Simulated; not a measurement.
# Pb3Au: one candidate structure

Aim: relax Pb3Au from this start, AlF3 type (R-3c, No. 167), and see where it ends.

Program: an electronic-structure code. Level of theory: DFT PBE, scalar-relativistic, plane waves, PAW. These are calculated values, not measurements.

## (1) The starting structure

The structure is trigonal, space group R-3c (No. 167). The conventional cell has a = 6.817 Å, b = 6.817 Å, c = 17.208 Å, α = 90.00°, β = 90.00°, γ = 120.00°. Around Pb (site symmetry 2) lie 2 Au at 2.48 Å. Au (site symmetry -3) is surrounded by 6 Pb at 2.48 Å.

Structure file:

```
CELL_PARAMETERS angstrom
3.40848 1.96789 5.73608
-3.40848 1.96789 5.73608
0.00000 -3.93578 5.73608
ATOMIC_POSITIONS crystal
Pb 0.17750 0.32250 0.75000
Pb 0.75000 0.17750 0.32250
Pb 0.32250 0.75000 0.17750
Pb 0.82250 0.67750 0.25000
Pb 0.25000 0.82250 0.67750
Pb 0.67750 0.25000 0.82250
Au 0.50000 0.50000 0.50000
Au 0.00000 0.00000 0.00000
```

## (2) Probe: one point at the start

Contents of input.yaml:

```yaml
crystal:
  lattice:
    - [3.4084815402, 1.9678877347, 5.7360784712]
    - [-3.4084815402, 1.9678877347, 5.7360784712]
    - [0.0, -3.9357754695, 5.7360784712]
  atoms:
    - { symbol: Pb, position: [0.1775, 0.3225, 0.75] }
    - { symbol: Pb, position: [0.75, 0.1775, 0.3225] }
    - { symbol: Pb, position: [0.3225, 0.75, 0.1775] }
    - { symbol: Pb, position: [0.8225, 0.6775, 0.25] }
    - { symbol: Pb, position: [0.25, 0.8225, 0.6775] }
    - { symbol: Pb, position: [0.6775, 0.25, 0.8225] }
    - { symbol: Au, position: [0.5, 0.5, 0.5] }
    - { symbol: Au, position: [0.0, 0.0, 0.0] }
basis:
  ecutwfc: 420
kpoints:
  mp_grid: { grid: [3, 3, 3] }
hamiltonian:
  xc: pbe
scf:
  occupations: { method: gaussian, width: 0.1 }
  lower_state_search: "off"
output:
  forces: true
  stress: true
  eigenvalues: true
```

Command:

```sh
> dft run input.yaml --threads 1 --pin off --max-ram 2560MiB --backend cpu --events-out ev --progress --plain --runs-dir out
```

Output, shortened:

```text
[...]
SCF converged after 6 iterations
Free energy (F): -97726.417003 eV
[...]
E sigma→0 (E₀):  -97726.401901 eV
Entropy (-TS):   -0.030202 eV (-3.775 meV/atom)
Fermi energy:    11.959592 eV
[...]
--- Forces (eV/Å), atoms counted from 1 ---
  atom   1  Pb    -2.02682010    -0.00000000    -0.00000000
  atom   2  Pb     1.01341005    -1.75527770    -0.00000000
  atom   3  Pb     1.01341005     1.75527770     0.00000000
  atom   4  Pb     2.02682010     0.00000000    -0.00000000
  atom   5  Pb    -1.01341005     1.75527770     0.00000000
  atom   6  Pb    -1.01341005    -1.75527770    -0.00000000
  atom   7  Au    -0.00000000     0.00000000    -0.00000000
  atom   8  Au     0.00000000    -0.00000000    -0.00000000
[...]
--- Stress (GPa, compression-positive) ---
       30.875227       0.000000       0.000000
        0.000000      30.875227       0.000000
       -0.000000       0.000000      30.480595
  P = ⅓ Tr σ = 30.7437 GPa (307.437 kbar)
--- Band table (eV; the first three rows and the last of 6) ---
[...]
```

Run time: 5.4 s. Hardware: 1 thread of Arm Neoverse V2, shared host; peak memory 0.5 GiB.

From the probe: pressure 30.7 GPa, largest force 2.03 eV/Å, gap on this mesh none (metal). Stress or forces are large, so a loose relaxation on a coarse mesh comes first.

## (3) A loose first relaxation

Changes to input.yaml since step 2:

```diff
@@ -27 +27,6 @@
   eigenvalues: true
+relax:
+  adjacent_minimum: "off"
+  f_tol: 0.04
+  max_steps: 70
+  cell: { stress_tol: 0.4 }
```

Command:

```sh
> dft run input.yaml --threads 1 --pin off --max-ram 2560MiB --backend cpu --events-out ev --progress --plain --runs-dir out
```

Output:

```text
Warning: RAYON_NUM_THREADS=1 ignored (pool sized by the plan → 1); use --threads N
Engine: dft, aarch64-unknown-linux-gnu
Pseudopotentials: kind: paw
Pseudopotential: Pb, paw, valence charge 14, recommended cutoff 420 eV (normal), Pb.paw
Pseudopotential: Au, paw, valence charge 19, recommended cutoff 420 eV (normal), Au.paw
Functional definition: PBE
  parameter kappa = 0.804
  parameter beta = 0.06672455060314922
  exchange = pbe_x(kappa = kappa, mu = beta*pi^2/3)
  correlation = pbe_c(beta = beta)
Crystal: 8 atoms, lattice volume = 230.849 Å³
Basis set: ecut = 420 eV, 4537 PW (Γ), exchange–correlation on 96×96×96 points (8 copies of the dense FFT grid, shifted against one another)
Bands: 74, of which v1, the nominal top of the filled ones, is band 61 counted from 1 (60 counted from 0)
Symmetry: 12 space group operations
Space group: R-3c (ITA 167), of the structure as read, at distance tolerance 6.1e-5 Å
k-points: 6 of 27
Non-local potential: Pb, projectors of the file, l = 0: 2, l = 1: 2, l = 2: 2, l = 3: 2
Non-local potential: Au, projectors of the file, l = 0: 3, l = 1: 2, l = 2: 2, l = 3: 1
PAW form: soft (Blöchl's): semilocal exchange-correlation on the pseudo side does not see the compensation charge
PAW one-centre angular grid: Pb, 590 points (default); XC on 64 Gauss nodes
PAW one-centre angular grid: Au, 590 points (default); XC on 64 Gauss nodes
Initial density: superposition of atomic densities (neutral atoms: chi_scale 0, normalization atom), corrected by the library's trained network
Initial wavefunctions: pseudopotential atomic-orbital guess
Functional: x = pbe(κ = 0.804, μ = 0.2195149727645171), c = pbe(β = 0.06672455060314922)
SCF iter   1: F=—  HF=-97726.416177 eV  |F-HF|=—  |Δ(HF+E_count)|=         —  Δρ=2.78e-3  dr2=1.19e-2  ethr=1.77e-3  ⟨swp⟩=8.7  Hψ=2187  notcnv=0  defer=4
preconditioner: auto → LDOS  [insulator: Δε(μ)=0.133 eV  Ē_g=15.535 eV  σ=0.100 eV  W_gap=0.63  n_scr=58 (ndim 8)  ℏωp=25.2 eV  f_vac=0.063  D(μ)=5.69/eV (n_scr^D=26)  ε∞_Penn≈3.6  β→1.0]
SCF iter   2: F=—  HF=-97726.417806 eV  |F-HF|=—  |Δ(HF+E_count)|=   1.63e-3  Δρ=1.13e-3  dr2=3.31e-3  ethr=9.75e-6  ⟨swp⟩=2.0  Hψ=839  notcnv=0  defer=9
SCF iter   3: F=—  HF=-97726.417246 eV  |F-HF|=—  |Δ(HF+E_count)|=   5.60e-4  Δρ=4.17e-4  dr2=5.75e-4  ethr=2.71e-6  ⟨swp⟩=2.0  Hψ=738  notcnv=0  defer=9
SCF iter   4: F=—  HF=-97726.417145 eV  |F-HF|=—  |Δ(HF+E_count)|=   1.01e-4  Δρ=1.04e-4  dr2=3.97e-5  ethr=4.71e-7  ⟨swp⟩=2.0  Hψ=740  notcnv=0  defer=9
SCF iter   5: F=—  HF=-97726.417003 eV  |F-HF|=—  |Δ(HF+E_count)|=   1.43e-4  Δρ=3.49e-5  dr2=3.21e-6  ethr=3.25e-8  ⟨swp⟩=3.0  Hψ=930  notcnv=0  defer=9
SCF iter   6: F=-97726.417003 eV  HF=-97726.417003 eV  |F-HF|=1.36e-8  |Δ(HF+E_count)|=   1.12e-7  Δρ=4.84e-6  dr2=5.28e-8  ethr=8.20e-11  ⟨swp⟩=11.0  Hψ=2728  notcnv=0
SCF 1 converged in 6 iterations: F = -97726.417003 eV  dr2 = 5.28e-8
relax step   1: F+E_penalty+E_count = -97726.41700258 eV  Δ(F+E_penalty+E_count) = +0.000e0 eV  max|allowed force component| = 2.027e0 eV/Å  Δτ_max = 0.0000 Å  P = +30.744 GPa  Ω = 230.849 Å³  (6 SCF iters, dr2 threshold 1.00e-7 eV, accepted)
Crystal: 8 atoms, lattice volume = 265.991 Å³
Basis set: ecut = 420 eV, 5187 PW (Γ), exchange–correlation on 96×96×96 points (8 copies of the dense FFT grid, shifted against one another)
Initial density: handed on by an earlier stage of this run
Initial wavefunctions: those handed on with the density
iter 1 solved again at ethr=2.29e-4 eV; its pass at ethr=3.10e-3 eV (dr2=2.79e-1 eV) is discarded
SCF iter   1: F=—  HF=-97731.787496 eV  |F-HF|=—  |Δ(HF+E_count)|=         —  Δρ=7.19e-3  dr2=2.76e-1  ethr=2.29e-4  ⟨swp⟩=1.3  Hψ=2829  notcnv=0
preconditioner: auto → LDOS  [metal: Δε(μ)=0.066 eV  Ē_g=14.854 eV  σ=0.100 eV  W_gap=0.33  n_scr=58 (ndim 8)  ℏωp=23.4 eV  f_vac=0.075  D(μ)=5.55/eV (n_scr^D=26)  β→1.0]
SCF iter   2: F=—  HF=-97731.723534 eV  |F-HF|=—  |Δ(HF+E_count)|=   6.40e-2  Δρ=2.49e-3  dr2=1.95e-2  ethr=2.26e-4  ⟨swp⟩=2.0  Hψ=632  notcnv=0
SCF iter   3: F=—  HF=-97731.722726 eV  |F-HF|=—  |Δ(HF+E_count)|=   8.08e-4  Δρ=1.82e-3  dr2=1.02e-2  ethr=1.59e-5  ⟨swp⟩=2.0  Hψ=835  notcnv=0
SCF iter   4: F=—  HF=-97731.718944 eV  |F-HF|=—  |Δ(HF+E_count)|=   3.78e-3  Δρ=2.78e-4  dr2=2.12e-4  ethr=8.39e-6  ⟨swp⟩=2.0  Hψ=741  notcnv=0
SCF iter   5: F=—  HF=-97731.718763 eV  |F-HF|=—  |Δ(HF+E_count)|=   1.82e-4  Δρ=6.19e-5  dr2=1.16e-5  ethr=1.73e-7  ⟨swp⟩=2.0  Hψ=740  notcnv=0
SCF iter   6: F=—  HF=-97731.718762 eV  |F-HF|=—  |Δ(HF+E_count)|=   9.77e-7  Δρ=2.04e-5  dr2=9.91e-7  ethr=9.50e-9  ⟨swp⟩=2.0  Hψ=742  notcnv=0
SCF iter   7: F=-97731.718763 eV  HF=-97731.718763 eV  |F-HF|=1.33e-8  |Δ(HF+E_count)|=   8.52e-7  Δρ=4.71e-6  dr2=8.00e-8  ethr=6.56e-10  ⟨swp⟩=10.7  Hψ=1979  notcnv=0
SCF 2 converged in 7 iterations: F = -97731.718763 eV  dr2 = 8.00e-8
relax step   2: F+E_penalty+E_count = -97731.71876252 eV  Δ(F+E_penalty+E_count) = -5.302e0 eV  max|allowed force component| = 1.278e0 eV/Å  Δτ_max = 0.0847 Å  P = +12.130 GPa  Ω = 265.991 Å³  energy of the carried Pulay correction = -6.884e-3 eV  (7 SCF iters, dr2 threshold 8.00e-7 eV, accepted)
Crystal: 8 atoms, lattice volume = 283.602 Å³
Basis set: ecut = 420 eV, 5577 PW (Γ), exchange–correlation on 96×96×96 points (8 copies of the dense FFT grid, shifted against one another)
iter 1 solved again at ethr=6.86e-5 eV; its pass at ethr=3.10e-3 eV (dr2=8.37e-2 eV) is discarded
SCF iter   1: F=—  HF=-97734.039978 eV  |F-HF|=—  |Δ(HF+E_count)|=         —  Δρ=5.02e-3  dr2=8.25e-2  ethr=6.86e-5  ⟨swp⟩=1.8  Hψ=2437  notcnv=0
preconditioner: auto → LDOS  [insulator: Δε(μ)=0.169 eV  Ē_g=14.430 eV  σ=0.100 eV  W_gap=0.61  n_scr=58 (ndim 8)  ℏωp=22.7 eV  f_vac=0.055  D(μ)=5.41/eV (n_scr^D=26)  ε∞_Penn≈3.5  β→1.0]
SCF iter   2: F=—  HF=-97734.037041 eV  |F-HF|=—  |Δ(HF+E_count)|=   2.94e-3  Δρ=3.59e-3  dr2=4.47e-2  ethr=6.76e-5  ⟨swp⟩=2.0  Hψ=837  notcnv=0
SCF iter   3: F=—  HF=-97734.021850 eV  |F-HF|=—  |Δ(HF+E_count)|=   1.52e-2  Δρ=7.27e-4  dr2=2.21e-3  ethr=3.67e-5  ⟨swp⟩=2.0  Hψ=776  notcnv=0
SCF iter   4: F=—  HF=-97734.021603 eV  |F-HF|=—  |Δ(HF+E_count)|=   2.47e-4  Δρ=1.70e-4  dr2=7.78e-5  ethr=1.81e-6  ⟨swp⟩=3.0  Hψ=832  notcnv=0
SCF iter   5: F=—  HF=-97734.021441 eV  |F-HF|=—  |Δ(HF+E_count)|=   1.62e-4  Δρ=5.24e-5  dr2=1.09e-5  ethr=6.38e-8  ⟨swp⟩=2.0  Hψ=749  notcnv=0
SCF iter   6: F=-97734.021441 eV  HF=-97734.021441 eV  |F-HF|=1.61e-8  |Δ(HF+E_count)|=   4.49e-7  Δρ=1.20e-5  dr2=3.40e-7  ethr=6.56e-10  ⟨swp⟩=7.0  Hψ=2400  notcnv=0
SCF 3 converged in 6 iterations: F = -97734.021441 eV  dr2 = 3.40e-7
relax step   3: F+E_penalty+E_count = -97734.02144105 eV  Δ(F+E_penalty+E_count) = -2.303e0 eV  max|allowed force component| = 9.673e-1 eV/Å  Δτ_max = 0.1946 Å  P = +4.133 GPa  Ω = 283.602 Å³  energy of the carried Pulay correction = -9.982e-3 eV  (6 SCF iters, dr2 threshold 8.00e-7 eV, accepted)
[... 11 lines left out ...]
relax step   4: F+E_penalty+E_count = -97735.09266899 eV  Δ(F+E_penalty+E_count) = -1.071e0 eV  max|allowed force component| = 6.201e-1 eV/Å  Δτ_max = 0.1950 Å  P = +0.113 GPa  Ω = 289.280 Å³  energy of the carried Pulay correction = -1.094e-2 eV  (6 SCF iters, dr2 threshold 8.00e-7 eV, accepted)
[... 12 lines left out ...]
relax step   5: F+E_penalty+E_count = -97735.73154264 eV  Δ(F+E_penalty+E_count) = -6.389e-1 eV  max|allowed force component| = 3.362e-1 eV/Å  Δτ_max = 0.1956 Å  P = -1.820 GPa  Ω = 284.337 Å³  energy of the carried Pulay correction = -1.011e-2 eV  (7 SCF iters, dr2 threshold 8.00e-7 eV, accepted)
[... 12 lines left out ...]
relax step   6: F+E_penalty+E_count = -97736.23413177 eV  Δ(F+E_penalty+E_count) = -5.026e-1 eV  max|allowed force component| = 2.098e-1 eV/Å  Δτ_max = 0.1935 Å  P = -2.552 GPa  Ω = 270.970 Å³  energy of the carried Pulay correction = -7.782e-3 eV  (7 SCF iters, dr2 threshold 8.00e-7 eV, accepted)
[... 13 lines left out ...]
relax step   7: F+E_penalty+E_count = -97736.62293256 eV  Δ(F+E_penalty+E_count) = -3.888e-1 eV  max|allowed force component| = 1.469e-1 eV/Å  Δτ_max = 0.1907 Å  P = -1.388 GPa  Ω = 251.774 Å³  energy of the carried Pulay correction = -4.219e-3 eV  (7 SCF iters, dr2 threshold 8.00e-7 eV, accepted)
[... 11 lines left out ...]
relax step   8: F+E_penalty+E_count = -97736.69399936 eV  Δ(F+E_penalty+E_count) = -7.107e-2 eV  max|allowed force component| = 7.843e-2 eV/Å  Δτ_max = 0.0095 Å  P = -0.916 GPa  Ω = 246.787 Å³  energy of the carried Pulay correction = -3.247e-3 eV  (6 SCF iters, dr2 threshold 8.00e-7 eV, accepted)
[... 11 lines left out ...]
relax step   9: F+E_penalty+E_count = -97736.73672153 eV  Δ(F+E_penalty+E_count) = -4.272e-2 eV  max|allowed force component| = 1.502e-2 eV/Å  Δτ_max = 0.0028 Å  P = +0.237 GPa  Ω = 238.048 Å³  energy of the carried Pulay correction = -1.494e-3 eV  (6 SCF iters, dr2 threshold 8.00e-7 eV, accepted)
Initial wavefunctions: pseudopotential atomic-orbital guess (no wavefunctions were taken with the density)
iter 1 solved again at ethr=4.53e-8 eV; its pass at ethr=3.10e-3 eV (dr2=5.52e-5 eV) is discarded
SCF iter   1: F=—  HF=-97736.736734 eV  |F-HF|=—  |Δ(HF+E_count)|=         —  Δρ=2.47e-4  dr2=5.90e-6  ethr=4.53e-8  ⟨swp⟩=3.3  Hψ=3150  notcnv=0
preconditioner: auto → Resta (q_TF=auto, 2.441 Å⁻¹)  ε∞=3.9  [insulator: Δε(μ)=0.135 eV  Ē_g=14.584 eV  σ=0.100 eV  W_gap=0.66  n_scr=58 (ndim 8)  ℏωp=24.8 eV  f_vac=0.000  D(μ)=3.99/eV (n_scr^D=14)  ε∞_Penn≈3.9]
SCF iter   2: F=—  HF=-97736.737597 eV  |F-HF|=—  |Δ(HF+E_count)|=   8.63e-4  Δρ=1.25e-4  dr2=1.47e-6  ethr=4.84e-9  ⟨swp⟩=2.7  Hψ=729  notcnv=0
SCF iter   3: F=—  HF=-97736.737948 eV  |F-HF|=—  |Δ(HF+E_count)|=   3.51e-4  Δρ=5.51e-6  dr2=1.88e-8  ethr=1.20e-9  ⟨swp⟩=2.0  Hψ=580  notcnv=0
SCF iter   4: F=-97736.737948 eV  HF=-97736.737948 eV  |F-HF|=4.51e-10  |Δ(HF+E_count)|=   4.84e-7  Δρ=1.45e-6  dr2=4.75e-9  ethr=4.20e-12  ⟨swp⟩=7.8  Hψ=1857  notcnv=0
SCF 10 converged in 4 iterations: F = -97736.737948 eV  dr2 = 4.75e-9
relax step  10: F+E_penalty+E_count = -97736.73794843 eV  Δ(F+E_penalty+E_count) = -1.227e-3 eV  max|allowed force component| = 1.493e-2 eV/Å  Δτ_max = 0.0000 Å  P = +0.225 GPa  Ω = 238.048 Å³  stress off target by 2.32e-1 GPa  SCF on the basis re-selected at this cell (its energy is not comparable with the rows above)  (4 SCF iters)
basis re-selected at this cell: Δ(F+E_penalty+E_count) = -1.227e-3 eV, ΔP = -0.011 GPa vs the last step (what re-selecting the basis moved, of the pressure what is left beyond the Pulay correction that the steps carried, after the strain that the cell walked since its last selection, with what the two solves' SCF thresholds leave and, on support functions, any second-order correction that the steps lacked; it is no measure of the basis error at this ecutwfc). This SCF's stress stands 2.32e-1 GPa from its target on what of the cell is left free (relax.cell.stress_tol is 4.00e-1 GPa) and its largest allowed force component is 1.49e-2 eV/Å (relax.f_tol is 4.00e-2 eV/Å): within both
SCF converged after 4 iterations
Free energy (F): -97736.737948 eV
Harris-Foulkes:  -97736.737948 eV  (|F-HF|=4.51e-10)
Internal energy: -97736.718014 eV  (E = F + TS)
E sigma→0 (E₀):  -97736.727981 eV
Entropy (-TS):   -0.019934 eV (-2.492 meV/atom)
Fermi energy:    10.819552 eV
--- Per-component energies (eV) ---
  E_band       = -1012.038490
  E_kinetic    = 2943.225429
  E_local      = -11936.711105  (includes V_loc(G=0)·N_el)
  E_nonlocal   = 2244.333627
  E_hartree    = 4910.176291
  E_xc         = -1777.342470
  E_vxc        = -1341.326986  (∫ρ·V_xc dr)
  E_paw        = -81852.477033  (= ΣΔE_a)
  E_vpaw       = -2741.909090  (= ΣTr[D̂ρ^β])
  E_aug_tail   = 0.003214  (compensation charges beyond the density's cutoff)
  E_ewald      = -12267.925968
  E_smearing   = -0.019934  (= −TS)
  E_closure    = -0.000000  (closes the sum)
  Σ components = -97736.737948   (vs F -97736.737948, Δ=0.00e0)
--- Forces (eV/Å), atoms counted from 1 ---
  atom   1  Pb    -0.01492501    -0.00000000     0.00000000
  atom   2  Pb     0.00746251    -0.01292544    -0.00000000
  atom   3  Pb     0.00746251     0.01292544     0.00000000
  atom   4  Pb     0.01492501    -0.00000000    -0.00000000
  atom   5  Pb    -0.00746251     0.01292544     0.00000000
  atom   6  Pb    -0.00746251    -0.01292544    -0.00000000
  atom   7  Au     0.00000000     0.00000000     0.00000000
  atom   8  Au     0.00000000    -0.00000000    -0.00000000
  max |Σ_I F_I| component: 1.10e-17 eV/Å
--- Stress (GPa, compression-positive) ---
        0.231997      -0.000000       0.000000
       -0.000000       0.231997       0.000000
        0.000000       0.000000       0.211202
  P = ⅓ Tr σ = 0.2251 GPa (2.251 kbar)
--- Band table (eV; the first three rows and the last of 6) ---
  k-point 0: bands = ["-94.8254", "-94.8254", "-46.2968", "-46.2968", "-46.2967", "-46.2967", "-46.1944", "-46.1943", "-6.2049", "-6.1960", "-6.1960", "-6.1519", "-6.1503", "-6.1461", "-6.1461", "-6.1236", "-6.1236", "-6.0947", "-6.0867", "-6.0867", "-6.0833", "-6.0615", "-6.0446", "-6.0446", "-6.0275", "-6.0275", "-5.9797", "-5.9752", "-5.9752", "-5.9511", "-5.9511", "-5.9364", "-5.9355", "-5.9355", "-5.9320", "-5.9060", "-5.8624", "-5.8624", "-0.1788", "2.4427", "2.4427", "3.2246", "3.4962", "3.4962", "5.9356", "6.1697", "6.1697", "6.2417", "6.2417", "6.7275", "6.7275", "6.7879", "6.9893", "7.2481", "7.2481", "7.8796", "8.1927", "8.2380", "8.2380", "8.9619", "9.5620", "9.5620", "10.7592", "14.1732", "14.1732", "14.6273", "14.6273", "14.8989", "15.3302", "15.3302", "15.5141", "15.7194", "15.7194", "16.3531"]
  k-point 1: bands = ["-94.8254", "-94.8254", "-46.2967", "-46.2967", "-46.2967", "-46.2967", "-46.1944", "-46.1943", "-6.2082", "-6.2034", "-6.1720", "-6.1623", "-6.1474", "-6.1466", "-6.1327", "-6.1299", "-6.1259", "-6.1065", "-6.0872", "-6.0770", "-6.0625", "-6.0388", "-6.0350", "-6.0335", "-6.0175", "-6.0082", "-5.9968", "-5.9837", "-5.9752", "-5.9722", "-5.9550", "-5.9457", "-5.9426", "-5.9391", "-5.9291", "-5.9152", "-5.8796", "-5.8690", "0.3147", "1.5697", "2.6162", "2.9447", "3.2437", "3.3425", "6.1287", "6.2441", "6.2939", "6.4264", "6.4308", "6.4572", "6.6598", "6.6854", "6.7636", "6.9760", "7.1519", "7.5673", "8.2907", "8.8699", "9.6199", "10.4310", "10.6004", "10.6672", "11.1704", "12.0109", "12.0889", "13.3114", "13.8615", "14.2949", "15.1241", "15.3284", "15.7468", "15.7674", "16.2681", "16.4368"]
  k-point 2: bands = ["-94.8254", "-94.8254", "-46.2968", "-46.2967", "-46.2967", "-46.2967", "-46.1943", "-46.1943", "-6.2053", "-6.1900", "-6.1602", "-6.1575", "-6.1563", "-6.1392", "-6.1390", "-6.1203", "-6.1192", "-6.0859", "-6.0844", "-6.0646", "-6.0627", "-6.0417", "-6.0396", "-6.0294", "-6.0227", "-6.0074", "-6.0029", "-5.9909", "-5.9834", "-5.9630", "-5.9529", "-5.9511", "-5.9462", "-5.9381", "-5.9306", "-5.9233", "-5.9093", "-5.8812", "0.4894", "2.0144", "2.2300", "2.4012", "3.1564", "3.2111", "5.9903", "6.1147", "6.1552", "6.1976", "6.5818", "6.5946", "6.7232", "6.7651", "6.7961", "6.8367", "7.4925", "8.3928", "8.6306", "9.8369", "9.9464", "10.2936", "10.3149", "10.7133", "10.9420", "11.1565", "12.7867", "12.9407", "13.6460", "13.8680", "14.0650", "14.9963", "15.7282", "15.8898", "16.0337", "17.1795"]
  k-point 5: bands = ["-94.8254", "-94.8254", "-46.2967", "-46.2967", "-46.2967", "-46.2967", "-46.1943", "-46.1943", "-6.1867", "-6.1727", "-6.1625", "-6.1587", "-6.1443", "-6.1375", "-6.1303", "-6.1286", "-6.1147", "-6.1029", "-6.0800", "-6.0593", "-6.0557", "-6.0446", "-6.0237", "-6.0160", "-6.0156", "-6.0060", "-6.0011", "-5.9965", "-5.9795", "-5.9758", "-5.9682", "-5.9604", "-5.9475", "-5.9391", "-5.9380", "-5.9206", "-5.9205", "-5.9124", "1.1326", "1.3698", "1.8921", "2.4745", "2.8969", "3.3343", "6.0698", "6.1595", "6.2171", "6.4574", "6.6203", "6.6366", "6.6793", "6.7475", "6.7879", "6.9055", "7.6742", "7.7155", "8.9807", "9.0232", "9.9316", "10.5717", "10.8964", "11.2519", "12.1410", "12.5046", "12.8390", "12.9493", "13.1784", "13.4431", "13.6363", "14.3636", "14.7012", "15.0234", "15.5134", "16.4264"]
--- Relaxed structure (9 steps of the walk, 9 accepted, 1 SCFs on fresh bases) ---
  F+E_penalty+E_count = -97736.73794843 eV   max|allowed force component| = 1.493e-2 eV/Å   (the final SCF, on the basis selected at the relaxed cell)
  cell:  # Å, volume = 238.0482 Å³
    - [3.5465270240863154, 2.0475883320286417, 5.463459724185647]
    - [-3.5465270240863154, 2.0475883320286417, 5.463459724185647]
    - [-6.45398219741751e-33, -4.0951766641049065, 5.463459724167798]
  atoms:
    - { symbol: Pb, position: [0.024684101139083925, 0.47531589886091596, 0.75] }
    - { symbol: Pb, position: [0.75, 0.02468410113908398, 0.4753158988609161] }
    - { symbol: Pb, position: [0.47531589886091585, 0.75, 0.024684101139083814] }
    - { symbol: Pb, position: [0.9753158988609159, 0.5246841011390838, 0.24999999999999994] }
    - { symbol: Pb, position: [0.24999999999999994, 0.9753158988609159, 0.5246841011390839] }
    - { symbol: Pb, position: [0.5246841011390841, 0.25, 0.9753158988609163] }
    - { symbol: Au, position: [0.5, 0.5, 0.5] }
    - { symbol: Au, position: [-9.22894822037035e-19, 3.0532238678630623e-18, -2.1303290458406493e-18] }
```

It took 60 s on 1 thread of Arm Neoverse V2, shared host; peak memory 0.53 GiB.

The steps of the relaxation:

```
step  E - E(step 1) (eV/cell)  largest force component (eV/Å)  pressure (GPa)  volume (Å³)
   1                   0.0000                          2.0268           30.74       230.85
   2                  -5.3018                          1.2784           12.13       265.99
   3                  -7.6044                          0.9673            4.13       283.60
   4                  -8.6757                          0.6201            0.11       289.28
   5                  -9.3145                          0.3362           -1.82       284.34
   6                  -9.8171                          0.2098           -2.55       270.97
   7                 -10.2059                          0.1469           -1.39       251.77
   8                 -10.2770                          0.0784           -0.92       246.79
   9                 -10.3197                          0.0150            0.24       238.05
  10                 -10.3209                          0.0149            0.23       238.05
```

Step 1 is the start. Step 10 repeats the geometry before it on a plane-wave basis chosen anew for that cell, so its energy need not be comparable with the rows above.

Lengths and angles in the start's conventional setting:

|  | before | after | change |
| --- | --- | --- | --- |
| a (Å) | 6.817 | 7.093 | +4.1 % |
| b (Å) | 6.817 | 7.093 | +4.1 % |
| c (Å) | 17.208 | 16.390 | -4.8 % |
| volume (Å³/atom) | 28.86 | 29.76 | +3.1 % |
| shortest distance (Å) | 2.485 | 2.935 | +18.1 % |
| space group (0.01 Å) | R-3c | R-3c | same |

The run keeps the 12 symmetry operations of the start, so it could not have lowered the symmetry.

(Part 1 of 2 ends here.)
